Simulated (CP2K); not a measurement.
# PBE/DZVP-MOLOPT-SR-GTH (core potential) run of AlSnSiH7 (SMILES [SiH3][AlH][SnH3])

Aim: the energy change on altering one bond length of AlSnSiH7 at PBE/DZVP-MOLOPT-SR-GTH (core potential), from 2 runs. 

Program for the calculation: CP2K 2026.2.

## (1) The system as given

AlSnSiH7 has 10 atoms, charge 0, and is taken as a singlet. As SMILES, `[SiH3][AlH][SnH3]`. The coordinates come from a PBE0-D4/def2-TZVP relaxation.

Bond lengths: Si1–Al2 2.456 Å, Al2–Sn3 2.662 Å, Si1–H4 1.492 Å, Si1–H5 1.489 Å, Si1–H6 1.492 Å, Al2–H7 1.590 Å, Sn3–H8 1.713 Å, Sn3–H9 1.712 Å, Sn3–H10 1.713 Å. Some angles: Si1–Al2–Sn3 119.8°, Si1–Al2–H7 121.6°, Sn3–Al2–H7 118.6°, Al2–Si1–H4 109.8°, Al2–Si1–H5 114.3°, Al2–Si1–H6 109.8°, Al2–Sn3–H8 112.0°, Al2–Sn3–H9 113.4°, Al2–Sn3–H10 111.9°, H4–Si1–H5 107.9°.

## (2) The energy at PBE/DZVP-MOLOPT-SR-GTH (core potential)

Contents of job.inp:

```
&GLOBAL
   PROJECT_NAME job
   RUN_TYPE ENERGY
   PRINT_LEVEL MEDIUM
&END GLOBAL
&FORCE_EVAL
   METHOD QS
   &DFT
      BASIS_SET_FILE_NAME BASIS_MOLOPT
      POTENTIAL_FILE_NAME GTH_POTENTIALS
      # Quickstep
      &QS
         METHOD GPW
         EPS_DEFAULT 1.0E-10
      &END QS
      &MGRID
         CUTOFF 400
         REL_CUTOFF 50
         NGRIDS 4
      &END MGRID
      &POISSON
         PERIODIC NONE
         POISSON_SOLVER MULTIPOLE
      &END POISSON
      &SCF
         SCF_GUESS ATOMIC
         EPS_SCF 1.0E-06
         MAX_SCF 150
         ADDED_MOS 3
         &DIAGONALIZATION
            ALGORITHM STANDARD
         &END DIAGONALIZATION
         &MIXING
            METHOD PULAY_MIXING
            ALPHA 0.2
            NBUFFER 4
         &END MIXING
      &END SCF
      # exchange and correlation
      &XC
         &XC_FUNCTIONAL PBE
         &END XC_FUNCTIONAL
      &END XC
      &PRINT
         &MOMENTS
            PERIODIC F
            REFERENCE COM
            MAX_MOMENT 1
         &END MOMENTS
         &MO ON
            ENERGIES T
            OCCUPATION_NUMBERS T
            NDIGITS 6
            &EACH
               QS_SCF 0
            &END EACH
            ADD_LAST NUMERIC
         &END MO
         &HIRSHFELD OFF
         &END HIRSHFELD
      &END PRINT
   &END DFT
   # atoms, cell and kinds
   &SUBSYS
      # box in angstrom
      &CELL
         ABC 12.2 11.5 11.5
         PERIODIC NONE
      &END CELL
      &COORD
         SCALED T
         Si   0.35743033   0.62218696   0.40692174
         Al   0.55075000   0.56559565   0.42566957
         Sn   0.61410246   0.43430870   0.60405217
         H    0.28719262   0.51613478   0.40095652
         H    0.33298770   0.69484783   0.30288696
         H    0.32243852   0.68855217   0.51204348
         H    0.64028279   0.60545652   0.33338261
         H    0.71280738   0.50121304   0.68622609
         H    0.50956148   0.39971739   0.69711304
         H    0.66964344   0.30515217   0.55885217
      &END COORD
      &KIND Si
         BASIS_SET DZVP-MOLOPT-SR-GTH-q4
         POTENTIAL GTH-PBE-q4
      &END KIND
      &KIND Al
         BASIS_SET DZVP-MOLOPT-SR-GTH-q3
         POTENTIAL GTH-PBE-q3
      &END KIND
      &KIND Sn
         BASIS_SET DZVP-MOLOPT-SR-GTH-q4
         POTENTIAL GTH-PBE-q4
      &END KIND
      &KIND H
         BASIS_SET DZVP-MOLOPT-SR-GTH-q1
         POTENTIAL GTH-PBE-q1
      &END KIND
   &END SUBSYS
&END FORCE_EVAL
```

The run is started by

```bash
$ OMP_NUM_THREADS=1 cp2k.psmp -i job.inp > job.out 2>&1
```

The log of the run:

```text
CP2K| version string:                                       CP2K version 2026.2
[...]
 GLOBAL| Method name                                                        CP2K
[...]
 GLOBAL| Run type                                                         ENERGY
[...]
 DFT| Spin restricted Kohn-Sham (RKS) calculation                            RKS
 DFT| Multiplicity                                                             1
[...]
 DFT| Charge                                                                   0
[...]
 FUNCTIONAL| PBE:
 QS| Method:                                                                 GPW
[...]
 QS| Density cutoff [a.u.]:                                                200.0
[...]
 QS| Relative density cutoff [a.u.]:                                        25.0
[...]
                             - Atoms:                                         10
[...]
                             - Spherical basis functions:                     74
[...]
 Number of electrons:                                                         18
[...]
     1 NoMix/Diag. 0.20E+00    2.4     1.08500824       -12.4821353327 -1.25E+01
[...]
    15 Pulay/Diag. 0.20E+00    3.5     0.00000078       -13.4769541397  2.36E-06
  *** SCF run converged in    15 steps ***
[...]
  Overlap energy of the core charge distribution:               0.00000142767401
  Self energy of the core charge distribution:                -33.23356410526143
  Core Hamiltonian energy:                                      8.27598726588204
  Hartree energy:                                              16.82691485407705
  Exchange-correlation energy:                                 -5.34629358209970
  Total energy:                                               -13.47695413972803
[...]
                     Mulliken Population Analysis
 #  Atom  Element  Kind  Atomic population                           Net charge
       1     Si       1          4.342525                             -0.342525
       2     Al       2          2.832534                              0.167466
       3     Sn       3          4.339179                             -0.339179
       4     H        4          0.936968                              0.063032
       5     H        4          0.938082                              0.061918
       6     H        4          0.936993                              0.063007
       7     H        4          0.928446                              0.071554
       8     H        4          0.914984                              0.085016
       9     H        4          0.915368                              0.084632
      10     H        4          0.914921                              0.085079
 # Total charge                             18.000000                  0.000000
[...]
  Dipole moment [Debye]
    X=  0.5418720E-01 Y=  0.3477849E+00 Z= -0.5577771E+00  Total=      0.6595497
 ENERGY| Total FORCE_EVAL ( QS ) energy [hartree]            -13.476954139728033
[...]
```

Wall time 44 s (1 thread of Intel Xeon 6975P-C (Granite Rapids), shared host); peak memory 1.7 GiB.

## (3) The distorted shape at the same level

Contents of molecule.inp:

```
&GLOBAL
   PROJECT_NAME molecule
   RUN_TYPE ENERGY
   PRINT_LEVEL MEDIUM
&END GLOBAL

&FORCE_EVAL
   METHOD Quickstep
   &DFT
      BASIS_SET_FILE_NAME BASIS_MOLOPT
      POTENTIAL_FILE_NAME GTH_POTENTIALS
      # Quickstep
      &QS
         METHOD GPW
         EPS_DEFAULT 1.0E-10
      &END QS
      # plane-wave cutoff in Ry
      &MGRID
         CUTOFF 400
         REL_CUTOFF 50
         NGRIDS 4
      &END MGRID
      # no periodic images
      &POISSON
         PERIODIC NONE
         POISSON_SOLVER MULTIPOLE
      &END POISSON
      # SCF settings
      &SCF
         SCF_GUESS ATOMIC
         EPS_SCF 1.0E-06
         MAX_SCF 150
         ADDED_MOS 3
         &DIAGONALIZATION
            ALGORITHM STANDARD
         &END DIAGONALIZATION
         &MIXING
            METHOD BROYDEN_MIXING
            ALPHA 0.3
            NBUFFER 8
         &END MIXING
      &END SCF
      &XC
         &XC_FUNCTIONAL PBE
         &END XC_FUNCTIONAL
      &END XC
      &PRINT
         &MOMENTS
            PERIODIC F
            REFERENCE COM
            MAX_MOMENT 1
         &END MOMENTS
         &MO ON
            ENERGIES T
            OCCUPATION_NUMBERS T
            NDIGITS 6
            &EACH
               QS_SCF 0
            &END EACH
            ADD_LAST NUMERIC
         &END MO
         &HIRSHFELD OFF
         &END HIRSHFELD
      &END PRINT
   &END DFT
   # structure
   &SUBSYS
      &CELL
         ABC 12.2 12.7 11.5
         PERIODIC NONE
      &END CELL
      &COORD
         Si    -2.269693     2.205168    -0.571550
         Al     0.088807     1.554368    -0.355950
         Sn     0.861707     0.044568     1.695450
         H     -3.126593     0.985568    -0.640150
         H     -2.567893     3.040768    -1.767950
         H     -2.696593     2.968368     0.637350
         H      1.181107     2.012768    -1.417250
         H      2.065907     0.813968     2.640450
         H     -0.413693    -0.353232     2.765650
         H      2.081400    -2.629000     0.759800
      &END COORD
      &TOPOLOGY
         &CENTER_COORDINATES
         &END CENTER_COORDINATES
      &END TOPOLOGY
      &KIND Si
         BASIS_SET DZVP-MOLOPT-SR-GTH-q4
         POTENTIAL GTH-PBE-q4
      &END KIND
      &KIND Al
         BASIS_SET DZVP-MOLOPT-SR-GTH-q3
         POTENTIAL GTH-PBE-q3
      &END KIND
      &KIND Sn
         BASIS_SET DZVP-MOLOPT-SR-GTH-q4
         POTENTIAL GTH-PBE-q4
      &END KIND
      &KIND H
         BASIS_SET DZVP-MOLOPT-SR-GTH-q1
         POTENTIAL GTH-PBE-q1
      &END KIND
   &END SUBSYS
&END FORCE_EVAL
```

The run is started by

```bash
$ OMP_NUM_THREADS=1 cp2k.psmp molecule.inp > molecule.out
```

The log of the run:

```text
CP2K| version string:                                       CP2K version 2026.2
[...]
 GLOBAL| Method name                                                        CP2K
[...]
 GLOBAL| Run type                                                         ENERGY
[...]
 GENERATE| WARNING:: No connections detected for Hydrogen - Atom Nr:        10 !
 GENERATE|  Preliminary Number of Bonds generated:                             0
 GENERATE|  Achieved consistency in connectivity generation.
[...]
 DFT| Spin restricted Kohn-Sham (RKS) calculation                            RKS
 DFT| Multiplicity                                                             1
[...]
 DFT| Charge                                                                   0
[...]
 FUNCTIONAL| PBE:
 QS| Method:                                                                 GPW
[...]
 QS| Density cutoff [a.u.]:                                                200.0
[...]
 QS| Relative density cutoff [a.u.]:                                        25.0
[...]
                             - Atoms:                                         10
[...]
                             - Spherical basis functions:                     74
[...]
 Number of electrons:                                                         18
[...]
     1 NoMix/Diag. 0.30E+00    2.8     1.08138934       -12.4328585895 -1.24E+01
[...]
    20 Broy./Diag. 0.30E+00    4.4     0.00000076       -13.3564403554 -1.04E-06
  *** SCF run converged in    20 steps ***
[...]
  Overlap energy of the core charge distribution:               0.00000096412588
  Self energy of the core charge distribution:                -33.23356410526143
  Core Hamiltonian energy:                                      8.22143667391705
  Hartree energy:                                              16.91659636913979
  Exchange-correlation energy:                                 -5.26091025736457
  Total energy:                                               -13.35644035544328
[...]
                     Mulliken Population Analysis
 #  Atom  Element  Kind  Atomic population                           Net charge
       1     Si       1          4.336673                             -0.336673
       2     Al       2          2.807704                              0.192296
       3     Sn       3          4.430450                             -0.430450
       4     H        4          0.936514                              0.063486
       5     H        4          0.937680                              0.062320
       6     H        4          0.936839                              0.063161
       7     H        4          0.927622                              0.072378
       8     H        4          0.912731                              0.087269
       9     H        4          0.912680                              0.087320
      10     H        4          0.861107                              0.138893
 # Total charge                             18.000000                 -0.000000
[...]
  Dipole moment [Debye]
    X= -0.1573528E-01 Y=  0.3235053E+00 Z= -0.4853437E+00  Total=      0.5834910
 ENERGY| Total FORCE_EVAL ( QS ) energy [hartree]            -13.356440355443276
[...]
```

Wall time 85 s (1 thread of Intel Xeon 6975P-C (Granite Rapids), shared host); peak memory 2.4 GiB.

## (4) What came out

Level: PBE/DZVP-MOLOPT-SR-GTH (core potential).

| quantity | value |
| --- | --- |
| first shape: total energy | -13.47695 Eh |
| first shape: dipole moment | 0.66 D |
| first shape: HOMO energy | -6.05 eV |
| first shape: LUMO energy | -3.05 eV |
| first shape: HOMO–LUMO gap | 2.99 eV |
| distorted shape: total energy | -13.35644 Eh |
| distorted shape: dipole moment | 0.58 D |
| distorted shape: HOMO energy | -5.28 eV |
| distorted shape: LUMO energy | -3.48 eV |
| distorted shape: HOMO–LUMO gap | 1.80 eV |
| energy change with the Sn3–H10 bond stretched from 1.713 to 3.084 Å | 3.279 eV |

**Reading.** One bond (distorted shape) is far stretched, which a spin-restricted single reference describes badly; a broken-symmetry solution may lie lower. With the Sn3–H10 bond stretched from 1.713 to 3.084 Å the energy rises by 3.28 eV (316 kJ/mol). The first shape isn't relaxed at this level, so the change isn't measured from a minimum. A restricted reference can't describe the breaking bond well at this length.
